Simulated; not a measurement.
# InAs: what a guessed cell relaxes into, part 2 of 2

Where does this trial cell of InAs go when cell and atoms are let free?

DFT PBE, scalar-relativistic, plane waves, PAW. Earlier steps stand in the parts before.

### 5 Full relaxation

The end of the coarse run is made exact in the group found at a tolerance of 0.06 Å and reduced to its primitive cell.

The input, input.yaml:

```yaml
crystal:
  lattice:
    - [3.5732489502, 0.0, 0.0]
    - [0.0, 3.5732489502, 0.0]
    - [0.0, 0.0, 3.5732489502]
  atoms:
    - { symbol: In, position: [0.5, 0.5, 0.5] }
    - { symbol: As, position: [0.0, 0.0, 0.0] }
basis:
  ecutwfc: 420
kpoints:
  mp_grid: { grid: [16, 16, 16] }
hamiltonian:
  xc: pbe
scf:
  occupations: { method: gaussian, width: 0.1 }
output:
  forces: true
  stress: true
  eigenvalues: true
  write_density: true
  write_potential: true
  elf: true
  volumetric_format: npy
relax:
  adjacent_minimum: "off"
  f_tol: 0.01
  max_steps: 80
  cell: { stress_tol: 0.05 }
```

Run with:

```bash
$ dft run input.yaml --threads 1 --pin off --max-ram 2560MiB --backend cpu --events-out ev --progress --plain --runs-dir out
```

Standard output:

```text
Warning: RAYON_NUM_THREADS=1 ignored (pool sized by the plan → 1); use --threads N
Engine: dft, aarch64-unknown-linux-gnu
Pseudopotentials: kind: paw
Pseudopotential: In, paw, valence charge 13, recommended cutoff 420 eV (normal), In.paw
Pseudopotential: As, paw, valence charge 15, recommended cutoff 420 eV (normal), As.paw
Functional definition: PBE
  parameter kappa = 0.804
  parameter beta = 0.06672455060314922
  exchange = pbe_x(kappa = kappa, mu = beta*pi^2/3)
  correlation = pbe_c(beta = beta)
Crystal: 2 atoms, lattice volume = 45.624 Å³
Basis set: ecut = 420 eV, 895 PW (Γ), exchange–correlation on 48×48×48 points (8 copies of the dense FFT grid, shifted against one another)
Bands: 18, of which v1, the nominal top of the filled ones, is band 14 counted from 1 (13 counted from 0)
Symmetry: 48 space group operations
Space group: Pm-3m (ITA 221), of the structure as read, at distance tolerance 3.6e-5 Å
k-points: 165 of 4096
Non-local potential: In, projectors of the file, l = 0: 2, l = 1: 2, l = 2: 2, l = 3: 2
Non-local potential: As, projectors of the file, l = 0: 2, l = 1: 2, l = 2: 3, l = 3: 1
PAW form: soft (Blöchl's): semilocal exchange-correlation on the pseudo side does not see the compensation charge
PAW one-centre angular grid: In, 590 points (default); XC on 64 Gauss nodes
PAW one-centre angular grid: As, 590 points (default); XC on 64 Gauss nodes
Initial density: superposition of atomic densities (neutral atoms: chi_scale 0, normalization atom), corrected by the library's trained network
Initial wavefunctions: pseudopotential atomic-orbital guess
Functional: x = pbe(κ = 0.804, μ = 0.2195149727645171), c = pbe(β = 0.06672455060314922)
SCF iter   1: F=—  HF=-10453.612614 eV  |F-HF|=—  |Δ(HF+E_count)|=         —  Δρ=9.44e-4  dr2=3.54e-4  ethr=1.77e-3  ⟨swp⟩=5.4  Hψ=31122  notcnv=0  defer=169
automatic band count: the SCF goes on with 22 bands, as 18 were too few: the levels above may hold too much charge
preconditioner: auto → Kerker (q_TF=auto, 2.515 Å⁻¹)  [metal: Δε(μ)=0.014 eV  Ē_g=17.860 eV  σ=0.100 eV  W_gap=0.08  n_scr=18 (ndim 8)  ℏωp=23.3 eV  f_vac=0.000  D(μ)=1.34/eV (n_scr^D=6)]
SCF iter   2: F=—  HF=-10453.611909 eV  |F-HF|=—  |Δ(HF+E_count)|=   7.05e-4  Δρ=7.09e-4  dr2=1.06e-4  ethr=1.27e-6  ⟨swp⟩=2.5  Hψ=7340  notcnv=0  defer=191
SCF iter   3: F=—  HF=-10453.611975 eV  |F-HF|=—  |Δ(HF+E_count)|=   6.60e-5  Δρ=3.55e-4  dr2=3.32e-5  ethr=3.78e-7  ⟨swp⟩=2.1  Hψ=4228  notcnv=0  defer=191
SCF iter   4: F=—  HF=-10453.611994 eV  |F-HF|=—  |Δ(HF+E_count)|=   1.84e-5  Δρ=8.56e-5  dr2=3.43e-6  ethr=1.19e-7  ⟨swp⟩=2.0  Hψ=5551  notcnv=0  defer=191
SCF iter   5: F=—  HF=-10453.611993 eV  |F-HF|=—  |Δ(HF+E_count)|=   5.86e-7  Δρ=4.99e-5  dr2=1.18e-6  ethr=1.22e-8  ⟨swp⟩=2.6  Hψ=5353  notcnv=0  defer=191
SCF iter   6: F=-10453.611993 eV  HF=-10453.611993 eV  |F-HF|=3.03e-9  |Δ(HF+E_count)|=   6.72e-8  Δρ=4.93e-6  dr2=9.66e-9  ethr=3.57e-10  ⟨swp⟩=10.2  Hψ=24733  notcnv=0
SCF 1 converged in 6 iterations: F = -10453.611993 eV  dr2 = 9.66e-9
relax step   1: F+E_penalty+E_count = -10453.61199323 eV  Δ(F+E_penalty+E_count) = +0.000e0 eV  max|allowed force component| = 2.863e-29 eV/Å  Δτ_max = 0.0000 Å  P = +0.251 GPa  Ω = 45.624 Å³  (6 SCF iters, dr2 threshold 1.00e-7 eV, accepted)
Crystal: 2 atoms, lattice volume = 45.880 Å³
Bands: 22, of which v1, the nominal top of the filled ones, is band 14 counted from 1 (13 counted from 0)
Initial density: handed on by an earlier stage of this run
Initial wavefunctions: those handed on with the density
iter 1 solved again at ethr=4.49e-8 eV; its pass at ethr=3.10e-3 eV (dr2=1.26e-5 eV) is discarded
SCF iter   1: F=—  HF=-10453.612078 eV  |F-HF|=—  |Δ(HF+E_count)|=         —  Δρ=9.44e-5  dr2=2.81e-6  ethr=4.49e-8  ⟨swp⟩=3.0  Hψ=19342  notcnv=0
preconditioner: auto → Kerker (q_TF=auto, 2.513 Å⁻¹)  [metal: Δε(μ)=0.015 eV  Ē_g=17.814 eV  σ=0.100 eV  W_gap=0.08  n_scr=18 (ndim 8)  ℏωp=23.3 eV  f_vac=0.000  D(μ)=1.33/eV (n_scr^D=6)]
SCF iter   2: F=—  HF=-10453.612077 eV  |F-HF|=—  |Δ(HF+E_count)|=   6.68e-7  Δρ=6.16e-5  dr2=1.20e-6  ethr=1.00e-8  ⟨swp⟩=1.0  Hψ=3631  notcnv=0
SCF iter   3: F=-10453.612077 eV  HF=-10453.612077 eV  |F-HF|=3.70e-8  |Δ(HF+E_count)|=   3.46e-8  Δρ=7.81e-6  dr2=3.33e-8  ethr=5.62e-10  ⟨swp⟩=6.4  Hψ=20738  notcnv=0
SCF 2 converged in 3 iterations: F = -10453.612077 eV  dr2 = 3.33e-8
relax step   2: F+E_penalty+E_count = -10453.61207712 eV  Δ(F+E_penalty+E_count) = -8.389e-5 eV  max|allowed force component| = 2.958e-29 eV/Å  Δτ_max = 0.0000 Å  P = -0.064 GPa  Ω = 45.880 Å³  energy of the carried Pulay correction = -6.477e-5 eV  (3 SCF iters, dr2 threshold 1.57e-7 eV, accepted)
Crystal: 2 atoms, lattice volume = 45.828 Å³
iter 1 solved again at ethr=2.27e-9 eV; its pass at ethr=3.10e-3 eV (dr2=6.36e-7 eV) is discarded
SCF iter   1: F=—  HF=-10453.612101 eV  |F-HF|=—  |Δ(HF+E_count)|=         —  Δρ=1.75e-5  dr2=6.52e-8  ethr=2.27e-9  ⟨swp⟩=2.8  Hψ=18078  notcnv=0
preconditioner: auto → Kerker (q_TF=auto, 2.513 Å⁻¹)  [metal: Δε(μ)=0.015 eV  Ē_g=17.820 eV  σ=0.100 eV  W_gap=0.08  n_scr=18 (ndim 8)  ℏωp=23.3 eV  f_vac=0.000  D(μ)=1.33/eV (n_scr^D=6)]
SCF iter   2: F=—  HF=-10453.612101 eV  |F-HF|=—  |Δ(HF+E_count)|=   4.85e-7  Δρ=1.02e-5  dr2=2.33e-8  ethr=2.33e-10  ⟨swp⟩=2.0  Hψ=5805  notcnv=0
SCF iter   3: F=-10453.612101 eV  HF=-10453.612101 eV  |F-HF|=1.68e-9  |Δ(HF+E_count)|=   2.41e-9  Δρ=2.46e-6  dr2=1.68e-9  ethr=3.61e-11  ⟨swp⟩=8.3  Hψ=19286  notcnv=0
SCF 3 converged in 3 iterations: F = -10453.612101 eV  dr2 = 1.68e-9
relax step   3: F+E_penalty+E_count = -10453.61210075 eV  Δ(F+E_penalty+E_count) = -2.363e-5 eV  max|allowed force component| = 1.118e-29 eV/Å  Δτ_max = 0.0000 Å  P = -0.001 GPa  Ω = 45.828 Å³  energy of the carried Pulay correction = -5.165e-5 eV  (3 SCF iters, dr2 threshold 1.01e-8 eV, accepted)
Initial wavefunctions: pseudopotential atomic-orbital guess (no wavefunctions were taken with the density)
iter 1 solved again at ethr=1.35e-7 eV; its pass at ethr=3.10e-3 eV (dr2=3.77e-5 eV) is discarded
SCF iter   1: F=—  HF=-10453.612152 eV  |F-HF|=—  |Δ(HF+E_count)|=         —  Δρ=6.66e-6  dr2=4.36e-9  ethr=1.35e-7  ⟨swp⟩=2.1  Hψ=25228  notcnv=0
eigensolver tolerance schedule: the retry pair's looser diagonalisation over-reported the residual by 8643.33 of it (diagonalisation noise at 0.60 of the residual, at the tolerance the schedule requests for it); recorded, not acted on — ethr = c·dr2/N_el stays at c = 1.0e-1
SCF iter   2: F=—  HF=-10453.612152 eV  |F-HF|=—  |Δ(HF+E_count)|=   8.09e-7  Δρ=3.57e-6  dr2=1.39e-9  ethr=1.56e-11  ⟨swp⟩=3.1  Hψ=7332  notcnv=0
SCF iter   3: F=—  HF=-10453.612152 eV  |F-HF|=—  |Δ(HF+E_count)|=   1.64e-9  Δρ=1.70e-6  dr2=3.74e-10  ethr=4.98e-12  ⟨swp⟩=1.8  Hψ=4198  notcnv=0
SCF iter   4: F=-10453.612152 eV  HF=-10453.612152 eV  |F-HF|=7.28e-12  |Δ(HF+E_count)|=  4.11e-10  Δρ=1.65e-7  dr2=1.08e-11  ethr=1.00e-12  ⟨swp⟩=4.5  Hψ=16863  notcnv=0
SCF 4 converged in 4 iterations: F = -10453.612152 eV  dr2 = 1.08e-11
relax step   4: F+E_penalty+E_count = -10453.61215156 eV  Δ(F+E_penalty+E_count) = -5.081e-5 eV  max|allowed force component| = 8.809e-30 eV/Å  Δτ_max = 0.0000 Å  P = -0.001 GPa  Ω = 45.828 Å³  stress off target by 6.27e-4 GPa  SCF on the basis re-selected at this cell (its energy is not comparable with the rows above)  (4 SCF iters)
basis re-selected at this cell: Δ(F+E_penalty+E_count) = -5.081e-5 eV, ΔP = -0.000 GPa vs the last step (what re-selecting the basis moved, of the pressure what is left beyond the Pulay correction that the steps carried, after the strain that the cell walked since its last selection, with what the two solves' SCF thresholds leave and, on support functions, any second-order correction that the steps lacked; it is no measure of the basis error at this ecutwfc). This SCF's stress stands 6.27e-4 GPa from its target on what of the cell is left free (relax.cell.stress_tol is 5.00e-2 GPa) and its largest allowed force component is 8.81e-30 eV/Å (relax.f_tol is 1.00e-2 eV/Å): within both
SCF converged after 4 iterations
Free energy (F): -10453.612152 eV
Harris-Foulkes:  -10453.612152 eV  (|F-HF|=7.28e-12)
Internal energy: -10453.605480 eV  (E = F + TS)
E sigma→0 (E₀):  -10453.608816 eV
Entropy (-TS):   -0.006671 eV (-3.336 meV/atom)
Fermi energy:    10.674358 eV
--- Per-component energies (eV) ---
  E_band       = -240.261644
  E_kinetic    = 343.152194
  E_local      = -2630.429357  (includes V_loc(G=0)·N_el)
  E_nonlocal   = -304.387563
  E_hartree    = 1298.224757
  E_xc         = -294.647386
  E_vxc        = -178.473207  (∫ρ·V_xc dr)
  E_paw        = -5987.162753  (= ΣΔE_a)
  E_vpaw       = -66.573181  (= ΣTr[D̂ρ^β])
  E_aug_tail   = 0.000033  (compensation charges beyond the density's cutoff)
  E_ewald      = -2878.355406
  E_smearing   = -0.006671  (= −TS)
  E_closure    = -0.000000  (closes the sum)
  Σ components = -10453.612152   (vs F -10453.612152, Δ=0.00e0)
--- Forces (eV/Å), atoms counted from 1 ---
  atom   1  In     0.00000000    -0.00000000     0.00000000
  atom   2  As    -0.00000000    -0.00000000    -0.00000000
  max |Σ_I F_I| component: 1.39e-29 eV/Å
--- Stress (GPa, compression-positive) ---
       -0.000627      -0.000000      -0.000000
       -0.000000      -0.000627       0.000000
       -0.000000      -0.000000      -0.000627
  P = ⅓ Tr σ = -0.0006 GPa (-0.006 kbar)
--- Band table (eV; the first three rows and the last of 165) ---
  k-point 0: bands = ["-24.9993", "-24.9993", "-24.9974", "-24.9974", "-24.9974", "-3.7705", "-3.7705", "-3.5766", "-3.5766", "-3.5766", "-1.7954", "8.2541", "9.9559", "9.9559", "9.9559", "15.6125", "15.6125", "19.9159", "19.9159", "19.9159", "24.6851", "24.6851"]
  k-point 1: bands = ["-24.9993", "-24.9991", "-24.9974", "-24.9974", "-24.9974", "-3.7700", "-3.7644", "-3.5794", "-3.5794", "-3.5763", "-1.7580", "7.9388", "9.9990", "9.9990", "10.1197", "15.6459", "15.8555", "19.6873", "19.7171", "19.7171", "24.3685", "24.3685"]
  k-point 2: bands = ["-24.9992", "-24.9986", "-24.9976", "-24.9976", "-24.9974", "-3.7684", "-3.7471", "-3.5875", "-3.5875", "-3.5757", "-1.6472", "7.2355", "10.1265", "10.1265", "10.4313", "15.7454", "16.4605", "19.1805", "19.1805", "19.1827", "23.6857", "24.1433"]
  k-point 164: bands = ["-24.9998", "-24.9998", "-24.9998", "-24.9921", "-24.9921", "-3.7448", "-3.7448", "-3.7448", "-3.4883", "-3.4883", "1.4908", "8.5196", "8.5196", "8.5196", "9.3699", "10.6416", "10.6416", "10.6416", "27.6664", "27.6664", "27.6664", "30.2807"]
--- Relaxed structure (3 steps of the walk, 3 accepted, 1 SCFs on fresh bases) ---
  F+E_penalty+E_count = -10453.61215156 eV   max|allowed force component| = 8.809e-30 eV/Å   (the final SCF, on the basis selected at the relaxed cell)
  cell:  # Å, volume = 45.8282 Å³
    - [3.5785810447164117, 2.246918268451775e-34, 2.246918268451775e-34]
    - [1.925929944387236e-34, 3.5785810447164117, -2.5679065925163143e-34]
    - [2.246918268451775e-34, -2.5679065925163143e-34, 3.5785810447164117]
  atoms:
    - { symbol: In, position: [0.5, 0.5, 0.5] }
    - { symbol: As, position: [5.614433960182346e-37, 2.1054127350469974e-37, -8.421650940208416e-37] }
```

Wall time 32 s (1 thread of Arm Neoverse V1, shared host); peak memory 0.46 GiB.

Step by step:

| step | E - E(step 1) (eV/cell) | largest force component (eV/Å) | pressure (GPa) | volume (Å³) |
| --- | --- | --- | --- | --- |
| 1 | 0.0000 | 0.0000 | 0.25 | 45.62 |
| 2 | -0.0001 | 0.0000 | -0.06 | 45.88 |
| 3 | -0.0001 | 0.0000 | 0.00 | 45.83 |
| 4 | -0.0002 | 0.0000 | 0.00 | 45.83 |

Step 1 is the start. Step 4 repeats the geometry before it on a plane-wave basis chosen anew for that cell, so its energy need not be comparable with the rows above.

|  | before | after | change |
| --- | --- | --- | --- |
| a (Å) | 3.573 | 3.579 | +0.1 % |
| b (Å) | 3.573 | 3.579 | +0.1 % |
| c (Å) | 3.573 | 3.579 | +0.1 % |
| volume (Å³/atom) | 22.81 | 22.91 | +0.4 % |
| shortest distance (Å) | 3.095 | 3.099 | +0.1 % |
| space group (0.01 Å) | Pm-3m | Pm-3m | same |

The run keeps the 48 symmetry operations of the start, so it could not have lowered the symmetry.

Density in a lattice plane of the grid's cell (edges 3.58 and 3.58 Å, at 0.000 of the third edge), which holds As.

Ten even steps from '0' (0.09 e/Å³) to '9' (33.81 e/Å³):
```
764200000000000000000246
432100000000000000000123
110000000000000000000001
000000000000000000000000
000000000000000000000000
000000000000000000000000
000000000000000000000000
000000000000000000000000
000000000000000000000000
000000000000000000000000
000000000000000000000000
000000000000000000000000
000000000000000000000000
000000000000000000000000
000000000000000000000000
000000000000000000000000
110000000000000000000001
432100000000000000000123
764200000000000000000246
985200000000000000000258
```
Columns run along the first of these edges and rows up along the second, over one cell in 24 and 20 even steps from the bottom left corner. Atoms in the plane (fractional): As at (0.00, 1.00).

ELF in the same plane.

Ten even steps from '0' (0.12) to '9' (0.65):
```
222589998531013589998522
235799997521012579999753
667899987421012478999876
899999976310001367999999
999998764210001246789999
998887642110001124678889
776654321100000112345667
443332110000000001123334
111110000000000000001111
000000000000000000000000
111110000000000000001111
443332110000000001123334
776654321100000112345667
998887642110001124678889
999998764210001246789999
899999976310001367999999
667899987421012478999876
235799997521012579999753
222589998531013589998522
632479998531013589997423
```
Columns run along the first of these edges and rows up along the second, over one cell in 24 and 20 even steps from the bottom left corner. Atoms in the plane (fractional): As at (0.00, 1.00).

Both are smooth fields of the valence electrons: close to the nuclei they are not physical.

Maxima of ELF outside the ion cores: 0.66 in the shell around As, 0.9 Å from As.

### 6 The same system, input altered

The input, input.yaml:

```yaml
crystal:
  lattice:
    - [3.5785810447, 0.0, 0.0]
    - [0.0, 3.5785810447, 0.0]
    - [0.0, 0.0, 3.5785810447]
  atoms:
    - { symbol: In, position: [0.5, 0.5, 0.5] }
    - { symbol: As, position: [0.0, 0.0, 0.0] }
basis:
  ecutwfc: 420
kpoints:
  mp_grid: { grid: [16, 16, 16] }
hamiltonian:
  xc: pbe
scf:
  occupations: { method: gaussian, width: 0.1 }
  max_iter: 5
output:
  forces: true
  eigenvalues: true
  stress: true
```

Run with:

```bash
$ dft run input.yaml --threads 1 --pin off --max-ram 2560MiB --backend cpu --events-out ev --progress --plain --runs-dir out
```

Standard output:

```text
Warning: RAYON_NUM_THREADS=1 ignored (pool sized by the plan → 1); use --threads N
[... 9 set-up lines as earlier in the session ...]
Crystal: 2 atoms, lattice volume = 45.828 Å³
Basis set: ecut = 420 eV, 895 PW (Γ), exchange–correlation on 48×48×48 points (8 copies of the dense FFT grid, shifted against one another)
Bands: 18, of which v1, the nominal top of the filled ones, is band 14 counted from 1 (13 counted from 0)
[... 2 set-up lines as earlier in the session ...]
k-points: 165 of 4096
[... 8 set-up lines as earlier in the session ...]
SCF iter   1: F=—  HF=-10453.612767 eV  |F-HF|=—  |Δ(HF+E_count)|=         —  Δρ=9.38e-4  dr2=3.55e-4  ethr=1.77e-3  ⟨swp⟩=5.4  Hψ=31138  notcnv=0  defer=168
automatic band count: the SCF goes on with 22 bands, as 18 were too few: the levels above may hold too much charge
preconditioner: auto → Kerker (q_TF=auto, 2.513 Å⁻¹)  [metal: Δε(μ)=0.015 eV  Ē_g=17.833 eV  σ=0.100 eV  W_gap=0.08  n_scr=18 (ndim 8)  ℏωp=23.3 eV  f_vac=0.000  D(μ)=1.33/eV (n_scr^D=6)]
SCF iter   2: F=—  HF=-10453.612068 eV  |F-HF|=—  |Δ(HF+E_count)|=   6.99e-4  Δρ=7.00e-4  dr2=1.04e-4  ethr=1.27e-6  ⟨swp⟩=2.4  Hψ=7292  notcnv=0  defer=188
SCF iter   3: F=—  HF=-10453.612134 eV  |F-HF|=—  |Δ(HF+E_count)|=   6.61e-5  Δρ=3.54e-4  dr2=3.33e-5  ethr=3.72e-7  ⟨swp⟩=5.2  Hψ=17139  notcnv=0
SCF iter   4: F=—  HF=-10453.612152 eV  |F-HF|=—  |Δ(HF+E_count)|=   1.77e-5  Δρ=8.54e-5  dr2=3.44e-6  ethr=1.19e-7  ⟨swp⟩=3.0  Hψ=14458  notcnv=0
SCF iter   5: F=—  HF=-10453.612151 eV  |F-HF|=—  |Δ(HF+E_count)|=   5.58e-7  Δρ=4.96e-5  dr2=1.16e-6  ethr=1.23e-8  ⟨swp⟩=2.0  Hψ=11752  notcnv=0
Error: did not converge after 5 iterations: dr2 = 1.16e-6 (threshold 1.00e-7), under the density mixer `msr1`, which `scf.mixing.algorithm: auto` chose by the deck's other keys (type `scf.mixing.algorithm: msr1` to keep it); raise `scf.max_iter`, which need not help a stalled SCF, or adjust the mixing (`scf.mixing`) or, under a smearing, its width (`scf.occupations.width`, in either direction: another width is another result); this SCF holds its density and magnetisation to the symmetry operations that it keeps, and cannot end on a state that breaks one of them: if the state sought breaks one, re-run with `crystal.symmetry.detect: false`, without `crystal.symmetry.time_reversal: true`, on a non-collinear deck whose state breaks time reversal, with `crystal.symmetry.time_reversal: false` beside it (there exact exchange or a DFT+U term alone can polarise the run; a magnetic state wants starting moments), where the deck allows it (that run may end on another state, and need not converge either); this run sums exchange and correlation on more points than the dense box has (`basis.xc_grid`), where a deck that converges on the dense box may not converge: try another level (where the key is left out runs that use forces, runs that use the stress, dielectric runs by a finite field, finite-displacement phonons, runs of phonons.displacement_patterns under a GGA or a meta-GGA, phonons by method: dfpt, dielectric runs by the response, runs on support functions, runs on PAW files under a meta-GGA or a hybrid on one, runs at kind: all_electron or under a hybrid on a GGA, runs under a text's formulas of a gradient, and runs on PAW files that evaluate rPW86 or Becke's exchange or LYP's correlation can take a finer level, which can go by the root key accuracy; a number is taken as typed), or, where it is served, `1`, the dense box, on which forces and the stress change with where the atoms sit on the grid; a lower level also moves a field's Born charges, by the response (dielectric, § Limitations, in the input reference) or by a finite field; under a meta-GGA, try another mixer (`scf.mixing.algorithm: anderson` or `broyden`); mind that the stability of the state on which such a run converges can go unchecked at the default of `scf.lower_state_search`; see `basis.xc_grid`, Limitations — the other mixer that `auto` picks from is left to try (`scf.mixing.algorithm: broyden`); it can need more iterations, either can converge an SCF that the other leaves open, and the two can end on different states; the input reference at `scf.mixing.algorithm` says more, and from which start to try it
```

Wall time 8.1 s (1 thread of Arm Neoverse V1, shared host); peak memory 0.41 GiB.

Residual by cycle in both runs. The quantity is the density residual dr2, in eV.

```tsv
cycle	this run	step 5
1	3.6e-4	3.5e-4
2	1.0e-4	1.1e-4
3	3.3e-5	3.3e-5
4	3.4e-6	3.4e-6
5	1.2e-6	1.2e-6
6	-	9.7e-9
```

### 7 Diagnosis

After 5 cycles the loop was ended unconverged. The density residual dr2 fell from 3.6e-4 to 1.2e-6 eV (threshold 1.0e-7) and was still falling. Nothing that it prints is a result.

In the input, scf.max_iter is 5. The run was allowed too few self-consistency cycles to reach its threshold.

Fix: delete scf.max_iter (the default then holds).

### 8 Outcome

What follows sums up all 2 parts. Changes of volume or cell count from the first structure of part 1.

| quantity | value |
| --- | --- |
| symmetry at the end (tolerance 0.05 Å) | space group Pm-3m (No. 221) |
| conventional cell | a = 3.579 Å, b = 3.579 Å, c = 3.579 Å, α = 90.00°, β = 90.00°, γ = 90.00° |
| volume | 22.91 Å³/atom |
| energy over the elements | +0.19 eV/atom |
| gap on the mesh | none (metal) |

The space group Pm-3m (No. 221) is kept, and the volume per atom shrinks by 24.1 % from the first guess. The formation energy is positive, so the separate elements lie lower. No finished test with a distortion of lower symmetry is shown, so the end may be a saddle point.
